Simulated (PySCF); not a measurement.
# MnBr₆ (-3): ligand-field states, part 2 of 3

PySCF 2.14.0. Atoms count from 0.

### 5 Ligand-field states: state-averaged CASSCF (polar angle and twist at [54.7356, 45]°) in water

The job: settings as JSON, then the geometry in Å.

```
{"job": {"kind": "lf", "basis": {"metal": "x2c-TZVPall", "ligand": "x2c-SVPall"}, "nevpt": true, "solvent": "water", "reuse": true}, "charge": -3, "metal": "Mn", "open_shell": "d4"}
Mn     0.000000     0.000000     0.000000
Br     1.889633    -0.782711     1.446263
Br    -0.266968     2.027826     1.446263
Br    -1.622664    -1.245114     1.446263
Br     1.889633     0.782711    -1.446263
Br    -1.622664     1.245114    -1.446263
Br    -0.266968    -2.027826    -1.446263
```

Level: state-averaged CASSCF of the metal d shell, SC-NEVPT2 on the averaged canonical orbitals, state-interaction spin-orbit coupling.

Log:

```text
basis functions 240, electrons 238, active (4e, 5o)
start from the orbitals of the previous structure
stage 1: DIIS on the effective Fock matrix, level shift 0.30
cycle   1  E = -16776.3783633040  dE = -1.678e+04  max|g| = 2.316e+00
cycle   2  E = -16780.4767896557  dE = -4.098e+00  max|g| = 9.050e-01
cycle   3  E = -16780.9025320288  dE = -4.257e-01  max|g| = 1.277e+00
cycle   4  E = -16781.6051765643  dE = -7.026e-01  max|g| = 2.155e-01
cycle   5  E = -16781.3993760729  dE =  2.058e-01  max|g| = 4.407e-01
cycle   6  E = -16780.3828554531  dE =  1.017e+00  max|g| = 1.154e+00
cycle   7  E = -16778.5827670406  dE =  1.800e+00  max|g| = 1.841e+00
cycle   8  E = -16775.6423548051  dE =  2.940e+00  max|g| = 2.075e+00
cycle   9  E = -16774.4094581709  dE =  1.233e+00  max|g| = 2.229e+00
cycle  10  E = -16773.9734155951  dE =  4.360e-01  max|g| = 2.369e+00
cycle  11  E = -16774.0993746477  dE = -1.260e-01  max|g| = 2.409e+00
cycle  12  E = -16774.5329107366  dE = -4.335e-01  max|g| = 2.338e+00
cycle  13  E = -16774.8574836632  dE = -3.246e-01  max|g| = 2.284e+00
cycle  14  E = -16775.3247496623  dE = -4.673e-01  max|g| = 2.182e+00
cycle  15  E = -16775.9798893606  dE = -6.551e-01  max|g| = 2.510e+00
stage 2: quasi-Newton rotations from the point of smallest gradient
cycle  17  E = -16781.6122544731  dE = -7.078e-03  max|g| = 3.993e-01
cycle  18  E = -16781.7358283981  dE = -1.236e-01  max|g| = 4.311e-02
cycle  19  E = -16781.7404142990  dE = -4.586e-03  max|g| = 4.749e-02
cycle  20  E = -16781.7430690431  dE = -2.655e-03  max|g| = 8.251e-03
cycle  21  E = -16781.7431439441  dE = -7.490e-05  max|g| = 1.547e-03
cycle  22  E = -16781.7431495434  dE = -5.599e-06  max|g| = 3.308e-04
cycle  23  E = -16781.7431498241  dE = -2.807e-07  max|g| = 5.827e-05
cycle  24  E = -16781.7431498470  dE = -2.294e-08  max|g| = 1.484e-05
cycle  25  E = -16781.7431498485  dE = -1.481e-09  max|g| = 3.580e-06
converged average energy = -16781.7431498485

 mult deg   label        CASSCF/cm-1   NEVPT2/cm-1
   5   2   5E                  0.0           0.0
   3   1   3A2             14496.0        7555.3
   3   2   3E              14729.1        8123.1
   5   2   5E              11317.8       16305.3
   5   1   5A1             11588.1       16763.5
   1   2   1E              25395.5       18076.1
   1   1   1A1             25863.9       18780.1
   3   2   3E              20487.3       19735.3
   1   2   1E              26437.7       20745.5
   3   2   3E              22879.4       21178.7
   3   1   3A2             23079.8       21525.7
   3   1   3A1             23488.6       22074.3
   3   2   3E              23706.9       22470.8
   3   1   3A1             25937.1       23510.0
   3   1   3A2             25363.7       23752.4
   1   1   1A1             30864.1       25519.8
   3   2   3E              28619.0       26400.1
   1   1   1A1             31755.7       29705.9
   1   2   1E              32018.1       30102.4
   1   1   1A2             31517.4       30583.3
   1   2   1E              33641.6       31942.8
   1   1   1A2             33933.1       32500.6
   3   1   3A2             31962.2       32678.8
   3   2   3E              32260.4       33365.5
   3   2   3E              31616.1       34256.6
   3   1   3A2             30836.5       34327.8
   1   2   1E              38013.2       34409.5
   3   2   3E              30965.4       34566.4
   3   1   3A1             32186.5       35331.1
   3   1   3A1             40302.5       37978.1
   3   2   3E              40129.8       38169.1
   3   2   3E              36978.1       39347.3
   3   1   3A1             37089.1       39510.4
   3   2   3E              39510.7       39525.7
   1   2   1E              42390.0       42976.4
   1   2   1E              40405.1       43667.3
   1   1   1A1             43399.2       43908.3
   1   1   1A1             40707.5       44138.1
   3   2   3E              40255.1       45109.3
   3   1   3A2             40314.6       45499.4
   1   2   1E              48224.7       47330.6
   1   1   1A1             48811.7       47824.7
   1   1   1A2             47630.6       48605.6
   1   2   1E              47682.0       48841.2
   1   1   1A1             54019.8       50647.5
   1   1   1A1             53011.2       51160.6
   1   2   1E              51765.8       51245.2
   1   2   1E              53199.0       51261.1
   3   2   3E              57652.9       51857.1
   3   1   3A2             58029.1       52422.6
   1   1   1A2             52281.5       52446.2
   1   1   1A2             54329.9       53107.7
   3   1   3A2             62693.6       58582.1
   3   2   3E              62664.9       58713.3
   3   1   3A2             64518.7       60613.8
   1   1   1A2             65695.0       61121.1
   3   1   3A1             63723.6       61724.5
   1   2   1E              66112.9       61791.1
   3   2   3E              64116.7       62122.4
   1   2   1E              67907.4       63686.8

spin-orbit levels / cm-1
      0.00  x1  5E 1.00
      1.45  x2  5E 1.00
     10.52  x1  5E 1.00
     14.48  x1  5E 1.00
     14.49  x1  5E 1.00
     21.30  x1  5E 1.00
     21.32  x1  5E 1.00
     27.18  x1  5E 1.00
     28.49  x1  5E 1.00
   7512.55  x1  3A2 0.89 3E 0.11
   7561.44  x2  3A2 0.96 3E 0.04
   8028.34  x1  3E 1.00
   8073.97  x1  3E 0.89 3A2 0.11
   8174.88  x1  3E 0.96 3A2 0.04
   8174.91  x1  3E 0.96 3A2 0.04
   8270.73  x1  3E 1.00
   8270.76  x1  3E 1.00
  16129.42  x1  5E 1.00
  16129.55  x1  5E 1.00
  16200.01  x1  5E 0.96 5A1 0.04
  16200.03  x1  5E 0.96 5A1 0.04
  16268.39  x2  5E 0.90 5A1 0.10
  16312.30  x1  5E 0.83 5A1 0.17
  16412.25  x1  5E 1.00
  16467.81  x2  5E 0.94 5A1 0.06
  16802.61  x2  5A1 0.96 5E 0.04
  16852.94  x1  5A1 0.84 5E 0.16
  16852.95  x1  5A1 0.84 5E 0.16
  16865.11  x1  5A1 0.83 5E 0.17
  18059.94  x2  1E 0.98
```

Run time: 1.9 min. Hardware: 1 thread of Arm Neoverse N1, shared host; peak memory 0.78 GiB.

Key values:

| quantity | value |
| --- | --- |
| spin-orbit constant ζ | 268 cm⁻¹ |

Powder susceptibility:

| T (K) | χT (cm³ K/mol) | μ(eff) |
| --- | --- | --- |
| 2 | 2.061 | 4.06 |
| 20 | 2.864 | 4.79 |
| 100 | 2.962 | 4.87 |
| 300 | 2.979 | 4.88 |

### 6 Ligand-field states: state-averaged CASSCF (polar angle and twist at [52, 30]°) in water

The job: settings as JSON, then the geometry in Å.

```
{"job": {"kind": "lf", "basis": {"metal": "x2c-TZVPall", "ligand": "x2c-SVPall"}, "nevpt": true, "solvent": "water", "reuse": true}, "charge": -3, "metal": "Mn", "open_shell": "d4"}
Mn     0.000000     0.000000     0.000000
Br     1.906706    -0.510900     1.542232
Br    -0.510900     1.906706     1.542232
Br    -1.395805    -1.395805     1.542232
Br     1.906706     0.510900    -1.542232
Br    -1.395805     1.395805    -1.542232
Br    -0.510900    -1.906706    -1.542232
```

Method: state-averaged CASSCF of the metal d shell, SC-NEVPT2 on the averaged canonical orbitals, state-interaction spin-orbit coupling.

Log:

```text
basis functions 240, electrons 238, active (4e, 5o)
start from the orbitals of the previous structure
stage 1: DIIS on the effective Fock matrix, level shift 0.30
cycle   1  E = -16776.5980165616  dE = -1.678e+04  max|g| = 1.756e+00
cycle   2  E = -16780.6251096895  dE = -4.027e+00  max|g| = 8.661e-01
cycle   3  E = -16781.0037100813  dE = -3.786e-01  max|g| = 1.149e+00
cycle   4  E = -16781.5858553942  dE = -5.821e-01  max|g| = 2.248e-01
cycle   5  E = -16780.3732520992  dE =  1.213e+00  max|g| = 1.176e+00
cycle   6  E = -16777.2974840570  dE =  3.076e+00  max|g| = 2.245e+00
cycle   7  E = -16775.4959666986  dE =  1.802e+00  max|g| = 2.298e+00
cycle   8  E = -16775.0062428462  dE =  4.897e-01  max|g| = 2.104e+00
cycle   9  E = -16774.7574812301  dE =  2.488e-01  max|g| = 2.190e+00
cycle  10  E = -16774.6328621793  dE =  1.246e-01  max|g| = 2.521e+00
cycle  11  E = -16775.1099845060  dE = -4.771e-01  max|g| = 2.411e+00
cycle  12  E = -16775.5180844340  dE = -4.081e-01  max|g| = 2.419e+00
cycle  13  E = -16775.5999798342  dE = -8.190e-02  max|g| = 2.504e+00
cycle  14  E = -16775.8065949720  dE = -2.066e-01  max|g| = 2.444e+00
cycle  15  E = -16778.1015999705  dE = -2.295e+00  max|g| = 1.756e+00
stage 2: quasi-Newton rotations from the point of smallest gradient
cycle  18  E = -16781.6693950075  dE = -8.354e-02  max|g| = 8.881e-02
cycle  20  E = -16781.7053561200  dE = -3.596e-02  max|g| = 4.008e-02
cycle  21  E = -16781.7191715073  dE = -1.382e-02  max|g| = 2.004e-02
cycle  22  E = -16781.7200139998  dE = -8.425e-04  max|g| = 5.791e-03
cycle  23  E = -16781.7200899482  dE = -7.595e-05  max|g| = 1.001e-03
cycle  24  E = -16781.7200971778  dE = -7.230e-06  max|g| = 4.165e-04
cycle  25  E = -16781.7200979559  dE = -7.781e-07  max|g| = 1.291e-04
cycle  26  E = -16781.7200980276  dE = -7.173e-08  max|g| = 4.145e-05
cycle  27  E = -16781.7200980362  dE = -8.578e-09  max|g| = 1.480e-05
cycle  28  E = -16781.7200980374  dE = -1.157e-09  max|g| = 4.015e-06
converged average energy = -16781.7200980374

 mult deg   label        CASSCF/cm-1   NEVPT2/cm-1
   5   2   5E                  0.0           0.0
   3   1   3A2             14626.4        7543.8
   3   2   3E              15699.0        9939.3
   5   2   5E              10260.7       14816.3
   5   1   5A1             10954.5       16188.0
   1   2   1E              24782.3       17440.0
   1   1   1A1             26595.0       19286.5
   3   2   3E              20416.4       19596.2
   3   2   3E              22352.7       20651.8
   3   1   3A1             22896.6       21285.3
   3   1   3A2             22991.3       21561.5
   1   2   1E              27332.7       22510.4
   3   2   3E              23919.5       22797.3
   3   1   3A1             25651.5       23137.7
   3   1   3A2             25136.1       23398.7
   3   2   3E              27521.2       25864.3
   1   1   1A1             32009.5       28161.1
   1   1   1A1             30869.6       28731.2
   1   1   1A2             30895.7       29590.1
   1   2   1E              31839.2       29660.4
   3   1   3A2             30987.3       31601.1
   1   2   1E              33691.7       32022.2
   3   2   3E              30411.4       32049.3
   3   1   3A2             29890.1       32895.7
   3   2   3E              30077.9       33366.8
   3   2   3E              32155.6       33637.2
   1   1   1A2             34726.0       34230.0
   1   2   1E              37168.7       34724.6
   3   1   3A1             32406.1       35608.9
   3   2   3E              37789.5       37100.9
   3   2   3E              34988.8       37125.2
   3   1   3A1             40062.6       37950.3
   3   1   3A1             36242.2       38871.8
   3   2   3E              39753.1       39069.2
   1   2   1E              39431.3       41302.1
   1   2   1E              41589.4       41549.6
   3   2   3E              39303.8       42687.3
   1   1   1A1             42465.7       42791.7
   1   1   1A1             40178.4       43425.1
   3   1   3A2             38615.3       43605.0
   1   2   1E              46214.7       46632.4
   1   1   1A2             45804.3       46927.2
   1   2   1E              46013.2       46932.8
   1   2   1E              50454.8       47644.0
   1   1   1A1             49291.0       47807.1
   3   2   3E              56615.4       50363.3
   1   2   1E              52670.2       50891.8
   1   1   1A1             51091.0       50923.7
   1   1   1A1             53196.8       51025.7
   1   1   1A2             53492.2       51980.3
   1   1   1A2             52284.1       52572.9
   3   1   3A2             58019.3       52685.9
   3   2   3E              60430.3       56136.6
   3   1   3A2             61402.3       56596.2
   1   1   1A2             63655.0       57769.3
   3   1   3A1             61185.2       58213.7
   3   1   3A2             63472.3       59149.4
   1   2   1E              65710.8       61002.5
   3   2   3E              64304.0       61648.8
   1   2   1E              67089.6       62763.4

spin-orbit levels / cm-1
      0.00  x2  5E 1.00
     21.61  x1  5E 1.00
     35.56  x1  5E 1.00
     59.18  x2  5E 1.00
     89.59  x2  5E 1.00
    120.42  x1  5E 1.00
    120.45  x1  5E 1.00
   7594.51  x1  3A2 0.99
   7617.29  x2  3A2 1.00
   9880.94  x1  3E 0.99
   9882.94  x1  3E 1.00
  10012.63  x2  3E 1.00
  10130.41  x2  3E 1.00
  14649.54  x1  5E 1.00
  14649.59  x1  5E 1.00
  14759.74  x2  5E 0.99
  14867.84  x2  5E 0.99
  14964.28  x1  5E 0.98
  14987.80  x1  5E 1.00
  15084.33  x2  5E 0.99
  16253.27  x2  5A1 0.99
  16262.14  x2  5A1 0.98
  16265.02  x1  5A1 0.98
  17473.81  x2  1E 0.98
  19249.43  x1  1A1 0.86 3E 0.10 3E 0.03
  19647.08  x2  3E 1.00
  19662.28  x1  3E 0.99
  19662.29  x1  3E 0.99
  19674.99  x1  3E 1.00
  19729.49  x1  3E 0.89 1A1 0.10
```

It took 2.1 min on 1 thread of Arm Neoverse N1, shared host; peak memory 0.78 GiB.

From this job:

| quantity | value |
| --- | --- |
| spin-orbit constant ζ | 268 cm⁻¹ |

Powder susceptibility:

| T (K) | χT (cm³ K/mol) | μ(eff) |
| --- | --- | --- |
| 2 | 1.727 | 3.72 |
| 20 | 2.358 | 4.34 |
| 100 | 2.814 | 4.74 |
| 300 | 2.941 | 4.85 |

### 7 Ligand-field states: state-averaged CASSCF (polar angle and twist at [50, 15]°) in water

The job: settings as JSON, then the geometry in Å.

```
{"job": {"kind": "lf", "basis": {"metal": "x2c-TZVPall", "ligand": "x2c-SVPall"}, "nevpt": true, "solvent": "water", "reuse": true}, "charge": -3, "metal": "Mn", "open_shell": "d4"}
Mn     0.000000     0.000000     0.000000
Br     1.902525    -0.250472     1.610183
Br    -0.734347     1.772871     1.610183
Br    -1.168177    -1.522399     1.610183
Br     1.902525     0.250472    -1.610183
Br    -1.168177     1.522399    -1.610183
Br    -0.734347    -1.772871    -1.610183
```

With the program's defaults for keys left out, this is: state-averaged CASSCF of the metal d shell, SC-NEVPT2 on the averaged canonical orbitals, state-interaction spin-orbit coupling.

Log:

```text
basis functions 240, electrons 238, active (4e, 5o)
start from the orbitals of the previous structure
stage 1: DIIS on the effective Fock matrix, level shift 0.30
cycle   1  E = -16777.0454175391  dE = -1.678e+04  max|g| = 2.470e+00
cycle   2  E = -16780.6334342374  dE = -3.588e+00  max|g| = 8.181e-01
cycle   3  E = -16781.0074255055  dE = -3.740e-01  max|g| = 1.131e+00
cycle   4  E = -16781.5740750216  dE = -5.666e-01  max|g| = 1.653e-01
cycle   5  E = -16781.3247224753  dE =  2.494e-01  max|g| = 5.804e-01
cycle   6  E = -16780.0554258844  dE =  1.269e+00  max|g| = 1.242e+00
cycle   7  E = -16778.2341384074  dE =  1.821e+00  max|g| = 1.637e+00
cycle   8  E = -16775.9961672960  dE =  2.238e+00  max|g| = 2.134e+00
cycle   9  E = -16774.6298813958  dE =  1.366e+00  max|g| = 2.185e+00
cycle  10  E = -16773.6551395559  dE =  9.747e-01  max|g| = 2.342e+00
cycle  11  E = -16773.6593305742  dE = -4.191e-03  max|g| = 2.336e+00
cycle  12  E = -16774.0843133271  dE = -4.250e-01  max|g| = 2.264e+00
cycle  13  E = -16774.5611733049  dE = -4.769e-01  max|g| = 2.521e+00
cycle  14  E = -16775.0116451013  dE = -4.505e-01  max|g| = 2.660e+00
cycle  15  E = -16775.3215032669  dE = -3.099e-01  max|g| = 2.773e+00
stage 2: quasi-Newton rotations from the point of smallest gradient
cycle  17  E = -16781.6251582410  dE = -5.108e-02  max|g| = 2.720e-01
cycle  18  E = -16781.6898598747  dE = -6.470e-02  max|g| = 4.944e-02
cycle  19  E = -16781.6952636223  dE = -5.404e-03  max|g| = 4.261e-02
cycle  20  E = -16781.6984942077  dE = -3.231e-03  max|g| = 3.415e-03
cycle  21  E = -16781.6985449882  dE = -5.078e-05  max|g| = 1.022e-03
cycle  22  E = -16781.6985487271  dE = -3.739e-06  max|g| = 2.028e-04
cycle  23  E = -16781.6985490328  dE = -3.057e-07  max|g| = 6.527e-05
cycle  24  E = -16781.6985490567  dE = -2.393e-08  max|g| = 1.947e-05
cycle  25  E = -16781.6985490600  dE = -3.318e-09  max|g| = 7.172e-06
converged average energy = -16781.6985490600

 mult deg   label        CASSCF/cm-1   NEVPT2/cm-1
   5   2   5E                  0.0           0.0
   3   1   3A2             14894.3        7811.6
   5   2   5E               9059.3       13050.2
   3   2   3E              17494.6       13107.3
   5   1   5A1             10305.8       15545.1
   1   2   1E              24123.6       16613.5
   1   1   1A1             26562.5       18244.5
   3   2   3E              20331.2       19343.6
   3   2   3E              21581.6       19899.0
   3   1   3A1             22242.7       20441.8
   3   1   3A2             22331.0       20648.2
   3   2   3E              23891.2       22375.0
   3   1   3A1             25263.3       22576.0
   3   1   3A2             25098.7       22847.2
   3   2   3E              25623.6       24204.4
   1   2   1E              28742.1       25890.1
   1   1   1A1             30134.1       28250.2
   1   1   1A2             30092.2       28386.0
   1   2   1E              31416.2       28438.1
   3   1   3A2             28804.0       31124.5
   3   2   3E              29912.9       31412.7
   3   1   3A2             30790.8       32239.9
   3   2   3E              29042.4       32254.7
   1   2   1E              34663.3       32794.1
   3   2   3E              31508.8       33409.5
   3   2   3E              32962.5       33834.5
   3   2   3E              35704.6       33854.7
   1   2   1E              35322.8       33861.5
   1   1   1A1             35102.1       34034.9
   3   1   3A1             32648.0       35231.2
   1   1   1A2             36452.6       37380.1
   3   1   3A1             35089.4       38106.4
   3   2   3E              39263.8       38533.7
   3   1   3A1             39938.8       38600.8
   1   2   1E              38926.8       39786.1
   1   2   1E              40457.5       39894.8
   3   1   3A2             36047.3       40360.0
   1   1   1A1             41405.4       41498.2
   3   2   3E              38660.0       42145.1
   1   1   1A1             39560.1       42255.7
   1   2   1E              43991.6       42308.7
   1   1   1A2             42871.7       43416.7
   1   2   1E              43068.7       44347.2
   1   1   1A1             47007.6       45894.0
   1   2   1E              50118.1       47398.6
   3   2   3E              55837.0       49154.4
   1   2   1E              51809.7       49735.3
   1   1   1A2             52755.9       50786.6
   1   1   1A1             50235.0       50895.0
   1   1   1A1             52284.7       51787.4
   1   1   1A2             52046.3       52611.1
   3   2   3E              57901.8       52650.0
   3   1   3A2             57730.1       52718.5
   3   1   3A1             58656.5       54394.6
   1   1   1A2             61818.8       54555.5
   3   1   3A2             60164.7       54836.8
   1   1   1A1             62138.8       55886.2
   3   1   3A2             62484.5       57373.9
   1   2   1E              65088.1       59814.0
   3   2   3E              64269.1       61243.7

spin-orbit levels / cm-1
      0.00  x2  5E 1.00
     43.27  x1  5E 1.00
     59.57  x1  5E 1.00
    105.34  x2  5E 1.00
    160.24  x2  5E 1.00
    216.83  x2  5E 1.00
   7908.02  x1  3A2 1.00
   7936.67  x2  3A2 1.00
  12886.86  x1  5E 0.97
  12887.14  x1  5E 0.97
  13024.92  x2  5E 0.98
  13104.74  x1  3E 0.96 5E 0.04
  13109.32  x1  3E 0.97 5E 0.03
  13153.76  x2  5E 0.93 3E 0.07
  13226.90  x2  3E 0.92 5E 0.08
  13284.59  x1  5E 0.99
  13288.98  x1  5E 0.99
  13323.05  x2  3E 0.99
  13407.97  x2  5E 1.00
  15652.53  x2  5A1 1.00
  15655.13  x2  5A1 1.00
  15656.00  x1  5A1 1.00
  16698.49  x2  1E 0.98
  18315.12  x1  1A1 0.96
  19438.56  x2  3E 1.00
  19447.10  x2  3E 0.99
  19476.81  x1  3E 0.99
  19493.72  x1  3E 0.99
  19914.42  x1  3E 0.98
  19936.16  x1  3E 0.94
```

Wall time 1.9 min (1 thread of Arm Neoverse N1, shared host); peak memory 0.78 GiB.

In short:

| quantity | value |
| --- | --- |
| spin-orbit constant ζ | 268 cm⁻¹ |

Powder susceptibility:

| T (K) | χT (cm³ K/mol) | μ(eff) |
| --- | --- | --- |
| 2 | 1.434 | 3.39 |
| 20 | 1.889 | 3.89 |
| 100 | 2.537 | 4.50 |
| 300 | 2.857 | 4.78 |

(Part 2 of 3 ends here.)
